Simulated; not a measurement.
# Na started on a Ti site in perovskite SrTiO3, 40 atoms, charge −3

Which settings matter for this cell? A base run comes first, then runs with one to three settings changed.

Program: an electronic-structure code, PAW, plane waves. These are calculated values, not measurements.

1 further run of the same task is left out (it didn't finish).

### 1 The starting cell

40 atoms (8 Sr, 1 Na, 7 Ti, 24 O); a = 7.783 Å, b = 7.783 Å, c = 7.783 Å, α = 90.00°, β = 90.00°, γ = 90.00°. All atoms were shaken off their sites by about 0.07 Å along each axis. Defect site 1: (0.250, 0.250, 0.250).

### 2 PBEsol on the given atoms

The input, in.yaml:

```yaml
crystal:
  lattice:
    - [7.782821, 0.000000, 0.000000]
    - [0.000000, 7.782821, 0.000000]
    - [0.000000, 0.000000, 7.782821]
  atoms:
    - { symbol: Sr, position: [0.996379, 0.997067, 0.003663] }
    - { symbol: Sr, position: [0.998643, 0.993027, 0.509835] }
    - { symbol: Sr, position: [0.985988, 0.493087, 0.997278] }
    - { symbol: Sr, position: [0.009181, 0.500011, 0.496129] }
    - { symbol: Sr, position: [0.497712, 0.997913, 0.994847] }
    - { symbol: Sr, position: [0.500629, 0.991460, 0.512688] }
    - { symbol: Sr, position: [0.508358, 0.512546, 0.994559] }
    - { symbol: Sr, position: [0.491820, 0.510521, 0.506168] }
    - { symbol: Na, position: [0.254584, 0.246530, 0.259956] }
    - { symbol: Ti, position: [0.256083, 0.246262, 0.766811] }
    - { symbol: Ti, position: [0.246950, 0.770677, 0.248560] }
    - { symbol: Ti, position: [0.245224, 0.752713, 0.746722] }
    - { symbol: Ti, position: [0.766290, 0.233834, 0.252200] }
    - { symbol: Ti, position: [0.755855, 0.250377, 0.756111] }
    - { symbol: Ti, position: [0.746640, 0.744789, 0.257981] }
    - { symbol: Ti, position: [0.762160, 0.757135, 0.747676] }
    - { symbol: O, position: [0.246665, 0.236357, 0.003118] }
    - { symbol: O, position: [0.257993, 0.245087, 0.512195] }
    - { symbol: O, position: [0.258229, 0.742328, 0.003723] }
    - { symbol: O, position: [0.253875, 0.760636, 0.512845] }
    - { symbol: O, position: [0.746440, 0.245005, 0.013115] }
    - { symbol: O, position: [0.744813, 0.245660, 0.509937] }
    - { symbol: O, position: [0.752536, 0.741983, 0.992926] }
    - { symbol: O, position: [0.727991, 0.753909, 0.504298] }
    - { symbol: O, position: [0.003877, 0.236230, 0.259390] }
    - { symbol: O, position: [0.990636, 0.259151, 0.761831] }
    - { symbol: O, position: [0.987436, 0.758292, 0.246740] }
    - { symbol: O, position: [0.004609, 0.756701, 0.751012] }
    - { symbol: O, position: [0.495439, 0.252217, 0.253217] }
    - { symbol: O, position: [0.502345, 0.251949, 0.727992] }
    - { symbol: O, position: [0.484288, 0.760797, 0.247342] }
    - { symbol: O, position: [0.507758, 0.743626, 0.743002] }
    - { symbol: O, position: [0.246702, 0.009673, 0.244135] }
    - { symbol: O, position: [0.258458, 0.004127, 0.759024] }
    - { symbol: O, position: [0.244238, 0.484594, 0.246892] }
    - { symbol: O, position: [0.256100, 0.472484, 0.746333] }
    - { symbol: O, position: [0.746254, 0.003384, 0.242335] }
    - { symbol: O, position: [0.734464, 0.997198, 0.744060] }
    - { symbol: O, position: [0.740992, 0.500499, 0.251865] }
    - { symbol: O, position: [0.765400, 0.484557, 0.743165] }
  symmetry: { detect: false }
kpoints:
  mp_grid: { grid: [1, 1, 1], shift: [0.25, 0.25, 0.25] }
hamiltonian:
  xc: pbesol
total_charge: -3
scf:
  occupations: { method: fermi_dirac, width: 0.01 }
output:
  forces: true
  eigenvalues: true
  populations: true
  charged_corrections: { epsilon: 300 }
  eigenstates: { kpoints: [[0.25, 0.25, 0.25]], e_range: [-6.0, 6.0], localisation: true }
```

The run is started by

```sh
dft run in.yaml --threads 8 --pin off --max-ram 13300MiB --runs-dir r --events-out ev --progress --plain
```

The log of the run:

```text
Pseudopotentials: kind: paw
Functional definition: PBEsol
  exchange = pbesol_x
  correlation = pbesol_c
Crystal: 40 atoms, lattice volume = 471.423 Å³
Basis set: ecut = 420 eV, 9171 PW (Γ), exchange–correlation on 108×108×108 points (8 copies of the dense FFT grid, shifted against one another)
Bands: 200, of which v1, the nominal top of the filled ones, is band 160 counted from 1 (159 counted from 0)
Symmetry: 1 space group operations
k-points: 1
Non-local potential: Sr, projectors of the file, l = 0: 3, l = 1: 2, l = 2: 2
Non-local potential: Na, projectors of the file, l = 0: 3, l = 1: 2, l = 2: 1
Non-local potential: Ti, projectors of the file, l = 0: 3, l = 1: 2, l = 2: 3, l = 3: 1
Non-local potential: O, projectors of the file, l = 0: 2, l = 1: 2, l = 2: 1
PAW form: soft (Blöchl's): semilocal exchange-correlation on the pseudo side does not see the compensation charge
PAW frozen core: Sr, regenerated for the run's functional, and the local potential with it (the file was generated under x = pbe(κ = 0.804, μ = 0.2195149727645171), c = pbe(β = 0.06672455060314922))
PAW frozen core: Na, regenerated for the run's functional, and the local potential with it (the file was generated under x = pbe(κ = 0.804, μ = 0.2195149727645171), c = pbe(β = 0.06672455060314922))
PAW frozen core: Ti, regenerated for the run's functional, and the local potential with it (the file was generated under x = pbe(κ = 0.804, μ = 0.2195149727645171), c = pbe(β = 0.06672455060314922))
PAW frozen core: O, regenerated for the run's functional, and the local potential with it (the file was generated under x = pbe(κ = 0.804, μ = 0.2195149727645171), c = pbe(β = 0.06672455060314922))
PAW one-centre angular grid: Sr, 110 points (default); XC on 64 Gauss nodes
PAW one-centre angular grid: Na, 110 points (default); XC on 64 Gauss nodes
PAW one-centre angular grid: Ti, 590 points (default); XC on 64 Gauss nodes
PAW one-centre angular grid: O, 110 points (default); XC on 64 Gauss nodes
Initial density: superposition of atomic densities (neutral atoms scaled as one to the charged cell's electrons: chi_scale 0, normalization atom), corrected by the library's trained network
Initial wavefunctions: pseudopotential atomic-orbital guess
Functional: x = pbesol(κ = 0.804, μ = 0.12345679012345678), c = pbesol(β = 0.046)
SCF iter   1: F=—  HF=-60213.907793 eV  |F-HF|=—  |Δ(HF+E_count)|=         —  Δρ=3.21e-2  dr2=6.41e0  ethr=1.77e-3  ⟨swp⟩=8.0  Hψ=892  notcnv=0  defer=14
preconditioner: auto → Resta (q_TF=auto, 2.558 Å⁻¹)  ε∞=5.4  [insulator: Δε(μ)=1.641 eV  Ē_g=12.809 eV  σ=0.010 eV  W_gap=1.00  n_scr=146 (ndim 8)  ℏωp=26.8 eV  f_vac=0.000  D(μ)=0.00/eV (n_scr^D=0)  ε∞_Penn≈5.4]
SCF iter   2: F=—  HF=-60212.463501 eV  |F-HF|=—  |Δ(HF+E_count)|=    1.44e0  Δρ=1.03e-2  dr2=1.21e0  ethr=1.77e-3  ⟨swp⟩=2.0  Hψ=299  notcnv=0  defer=31
SCF iter   3: F=—  HF=-60212.181545 eV  |F-HF|=—  |Δ(HF+E_count)|=   2.82e-1  Δρ=3.51e-3  dr2=1.41e-1  ethr=3.78e-4  ⟨swp⟩=2.0  Hψ=239  notcnv=0  defer=31
SCF iter   4: F=—  HF=-60212.146058 eV  |F-HF|=—  |Δ(HF+E_count)|=   3.55e-2  Δρ=1.10e-3  dr2=6.46e-3  ethr=4.39e-5  ⟨swp⟩=3.0  Hψ=261  notcnv=0  defer=31
SCF iter   5: F=—  HF=-60212.145397 eV  |F-HF|=—  |Δ(HF+E_count)|=   6.61e-4  Δρ=5.06e-4  dr2=1.14e-3  ethr=2.02e-6  ⟨swp⟩=2.0  Hψ=392  notcnv=0  defer=31
SCF iter   6: F=—  HF=-60212.145181 eV  |F-HF|=—  |Δ(HF+E_count)|=   2.16e-4  Δρ=9.99e-5  dr2=6.27e-5  ethr=3.56e-7  ⟨swp⟩=2.0  Hψ=322  notcnv=0  defer=31
SCF iter   7: F=—  HF=-60212.146612 eV  |F-HF|=—  |Δ(HF+E_count)|=   1.43e-3  Δρ=3.25e-5  dr2=5.05e-6  ethr=1.96e-8  ⟨swp⟩=2.0  Hψ=322  notcnv=0  defer=31
SCF iter   8: F=—  HF=-60212.146613 eV  |F-HF|=—  |Δ(HF+E_count)|=   5.20e-7  Δρ=8.96e-6  dr2=3.72e-7  ethr=1.58e-9  ⟨swp⟩=2.0  Hψ=322  notcnv=0  defer=31
SCF iter   9: F=-60212.146613 eV  HF=-60212.146613 eV  |F-HF|=2.20e-8  |Δ(HF+E_count)|=   2.17e-8  Δρ=3.34e-6  dr2=4.47e-8  ethr=3.13e-11  ⟨swp⟩=16.0  Hψ=1269  notcnv=0
SCF 1 converged in 9 iterations: F = -60212.146613 eV  dr2 = 4.47e-8
NSCF: frozen V_eff on 1 k-points
SCF converged after 9 iterations
Free energy (F): -60212.146613 eV
Harris-Foulkes:  -60212.146613 eV  (|F-HF|=2.20e-8)
Internal energy: -60212.146613 eV  (E = F + TS)
E sigma→0 (E₀):  -60212.146613 eV
Entropy (-TS):   -0.000000 eV (-0.000 meV/atom)
Fermi energy:    11.418187 eV
--- Per-component energies (eV) ---
  E_band       = -1585.745753
  E_kinetic    = 8285.279748
  E_local      = -19444.996004  (includes V_loc(G=0)·N_el)
  E_nonlocal   = 2945.046011
  E_hartree    = 6775.886181
  E_xc         = -3900.664813
  E_vxc        = -4520.627682  (∫ρ·V_xc dr)
  E_paw        = -32212.344653  (= ΣΔE_a)
  E_vpaw       = -2402.275968  (= ΣTr[D̂ρ^β])
  E_aug_tail   = 0.059465  (compensation charges beyond the density's cutoff)
  E_ewald      = -22663.364621
  E_core_change = 2.952073  (= ΣΔE_core)
  E_smearing   = -0.000000  (= −TS)
  E_closure    = 0.000000  (closes the sum)
  E_deformation_potential = -61.452672  (in the stress; not in F)
  Σ components = -60212.146613   (vs F -60212.146613, Δ=0.00e0)
--- Forces (eV/Å), atoms counted from 1 ---
  atom   1  Sr     0.93776175     1.09332794     0.90213902
  atom   2  Sr     0.90967928     1.96693988    -1.02643502
  atom   3  Sr     1.49305749    -0.70679544     1.14747213
  atom   4  Sr     0.90342809    -1.82348097    -0.84592874
  atom   5  Sr    -0.51486931     1.13964588     1.22800961
  atom   6  Sr    -0.77980964     2.16642625    -1.02927932
  atom   7  Sr    -1.19270957    -1.34521056     1.26737393
  atom   8  Sr    -0.57083388    -2.23319557    -1.15562538
  atom   9  Na    -0.40839988     0.48998165     0.07721522
  atom  10  Ti     0.29166926    -0.33575486    -1.39008124
  atom  11  Ti     0.07343450    -1.12060135    -0.60793986
  atom  12  Ti     2.34418740    -0.01454803     1.76698630
  atom  13  Ti    -2.62994152     1.79890944     1.51240281
  atom  14  Ti    -1.46017170     0.16993435    -1.24355374
  atom  15  Ti    -0.60770265    -0.32219629    -0.69855414
  atom  16  Ti    -2.47572450    -0.77691237     0.77605899
  atom  17  O     -0.09258796    -0.11295005    -2.83758479
  atom  18  O     -1.30196404    -0.80739931     3.01916791
  atom  19  O     -0.63898877     0.37858324    -1.47762070
  atom  20  O     -0.66343267    -0.31271425    -1.01343994
  atom  21  O      0.34465108     0.14648732    -2.36831718
  atom  22  O      1.10220594    -0.48932767    -0.51279557
  atom  23  O     -0.05973682     0.18331138     0.11424060
  atom  24  O      1.30178313    -0.18926298    -0.77900975
  atom  25  O     -3.77394067     0.26341915     0.02444393
  atom  26  O      0.89863038    -1.31361935     0.12711431
  atom  27  O      0.04741377    -0.03139310     0.64271932
  atom  28  O     -0.44604040    -0.14233155    -0.25998203
  atom  29  O      5.55912379    -0.26423216    -0.15179808
  atom  30  O      0.91174616    -0.25079622     1.92228449
  atom  31  O      2.43510963    -0.24361663     0.20768618
  atom  32  O     -0.74666993    -0.25352111     0.69776041
  atom  33  O     -0.56131830    -6.31316774     0.12851781
  atom  34  O     -0.50624774    -3.63458787    -0.07038883
  atom  35  O     -0.87855573     6.69384772     0.37209630
  atom  36  O     -0.65076402     6.02186714     0.19171223
  atom  37  O      0.08734980    -3.10772880     0.26074761
  atom  38  O      1.12855418    -1.10489019     0.60559813
  atom  39  O      0.60898213     1.52377782     0.08413500
  atom  40  O     -0.41832769     3.21386506     0.39241001
  max |Σ_I F_I| component: 8.98e-5 eV/Å
--- Charged-cell corrections in eV (Makov–Payne, q = -3.000 e, ε = 300.000) ---
  F (periodic)     = -60212.146613  (uncorrected; the corrections below are reported, never added to it)
  E_corr1          = +0.078743  (monopole, q²α_M/2εL)
  F Makov-Payne    = -60212.067870  (F + E_corr1; no measured alignment; for a localised charge, not one spread in a band: unchecked)
--- Band table (eV) ---
  k-point 0: bands = ["-47.2400", "-47.0089", "-46.9030", "-46.1938", "-45.9753", "-45.4468", "-45.1494", "-35.2376", "-23.7463", "-23.7305", "-23.6707", "-23.5920", "-23.5507", "-23.4733", "-23.4315", "-23.4088", "-23.3571", "-23.3316", "-23.3107", "-23.2829", "-23.2471", "-23.0851", "-23.0597", "-22.8243", "-22.7801", "-22.7110", "-22.6470", "-22.5914", "-22.5747", "-22.5249", "-22.1741", "-22.1104", "-22.0127", "-21.9675", "-21.6846", "-21.6553", "-21.4405", "-8.7873", "-8.3786", "-8.2190", "-8.1236", "-7.9610", "-7.9116", "-7.8214", "-7.7815", "-7.6288", "-7.5069", "-7.4789", "-7.3201", "-7.2670", "-7.1766", "-7.0332", "-6.9936", "-6.8575", "-6.7899", "-6.6959", "-6.5074", "-6.2838", "-6.2001", "-5.6904", "-5.6484", "-5.6013", "-5.5309", "-5.4856", "-5.4268", "-5.3503", "-5.3171", "-5.2848", "-5.2436", "-5.2083", "-5.1503", "-5.0869", "-5.0149", "-4.9966", "-4.9629", "-4.9124", "-4.8462", "-4.7788", "-4.7682", "-4.6849", "-4.6560", "-4.5991", "-4.5079", "-4.4509", "-4.3795", "-3.6722", "-3.5125", "-3.2820", "4.3070", "4.5416", "4.6813", "4.7823", "4.8191", "4.9401", "4.9822", "5.1561", "5.3035", "5.4127", "5.5065", "5.5442", "5.6379", "5.7143", "5.7294", "5.7815", "5.8354", "5.8779", "5.9470", "6.0601", "6.0857", "6.1665", "6.2214", "6.2977", "6.3925", "6.4705", "6.5600", "6.6359", "6.7271", "6.7657", "6.9642", "7.0656", "7.0930", "7.1639", "7.1885", "7.3169", "7.3953", "7.4867", "7.5274", "7.5798", "7.6444", "7.7200", "7.7983", "7.8534", "7.9190", "7.9684", "8.0341", "8.1209", "8.2342", "8.3676", "8.4071", "8.4474", "8.4928", "8.5878", "8.6312", "8.7009", "8.8505", "8.9146", "8.9676", "9.1020", "9.4999", "9.5441", "9.5820", "9.7272", "9.9453", "10.0378", "10.4560", "10.6599", "10.8200", "10.9568", "11.1318", "11.2444", "11.5925", "11.6210", "11.7802", "12.4340", "12.5638", "12.5846", "12.6834", "12.7686", "12.8100", "13.1860", "13.2776", "13.3422", "13.4463", "13.6844", "13.8154", "14.0229", "14.1147", "14.2457", "14.2638", "14.3105", "14.3405", "14.4779", "14.6037", "14.7521", "15.0482", "15.2876", "15.3421", "15.4545", "15.6547", "15.9886", "16.1060", "16.2557", "16.3490", "16.4947", "16.6212", "16.6915", "16.7238", "16.7845", "16.8088", "16.8685"]
--- Löwdin populations: 40 sites ---
  site symbol       q [e]
     0     Sr      8.2832
     1     Sr      8.2886
     2     Sr      8.2903
     3     Sr      8.2927
     4     Sr      8.2865
     5     Sr      8.2833
     6     Sr      8.2941
     7     Sr      8.2923
     8     Na      8.3429
     9     Ti     10.9641
    10     Ti     10.9552
    11     Ti     10.9338
    12     Ti     10.9496
    13     Ti     10.9436
    14     Ti     10.9209
    15     Ti     10.9219
    16      O      6.9137
    17      O      7.0252
    18      O      6.8843
    19      O      6.8635
    20      O      6.8960
    21      O      6.8824
    22      O      6.9148
    23      O      6.8571
    24      O      6.9186
    25      O      6.8812
    26      O      6.8804
    27      O      6.8424
    28      O      7.0391
    29      O      6.8990
    30      O      6.8644
    31      O      6.9399
    32      O      6.8651
    33      O      6.8708
    34      O      7.0752
    35      O      6.8706
    36      O      6.8410
    37      O      6.8683
    38      O      6.8784
    39      O      6.8862
  spilling = 0.009686 (of n_electrons = 320.000000)
```

It took 8.7 s on 8 threads of AMD EPYC 7R43, shared host; peak memory 1.1 GiB.

At the single k point (¼, ¼, ¼) the filled levels end at 11.244 eV and the empty ones begin at 11.592 eV, a spacing of 0.35 eV.

The states next to the gap (eigenstates.tsv), from the top filled level:

| level (eV) | spin | filling | atoms sharing it | main element | its share | largest atom |
| --- | --- | --- | --- | --- | --- | --- |
| -0.58 | both | 2.00 | 4.7 | O | 0.90 | O18 (0.42) |
| -0.42 | both | 2.00 | 3.5 | O | 0.89 | O29 (0.52) |
| -0.29 | both | 2.00 | 5.8 | O | 0.92 | O18 (0.28) |
| -0.11 | both | 2.00 | 4.7 | O | 0.91 | O29 (0.39) |
| 0.00 | both | 2.00 | 3.7 | O | 0.91 | O29 (0.48) |
| 0.35 | both | 0.00 | 6.4 | Ti | 0.73 | Ti16 (0.28) |
| 0.38 | both | 0.00 | 5.1 | Ti | 0.73 | Ti16 (0.32) |
| 0.54 | both | 0.00 | 5.0 | Ti | 0.73 | Ti16 (0.36) |

(Part 1 of 2 ends here.)
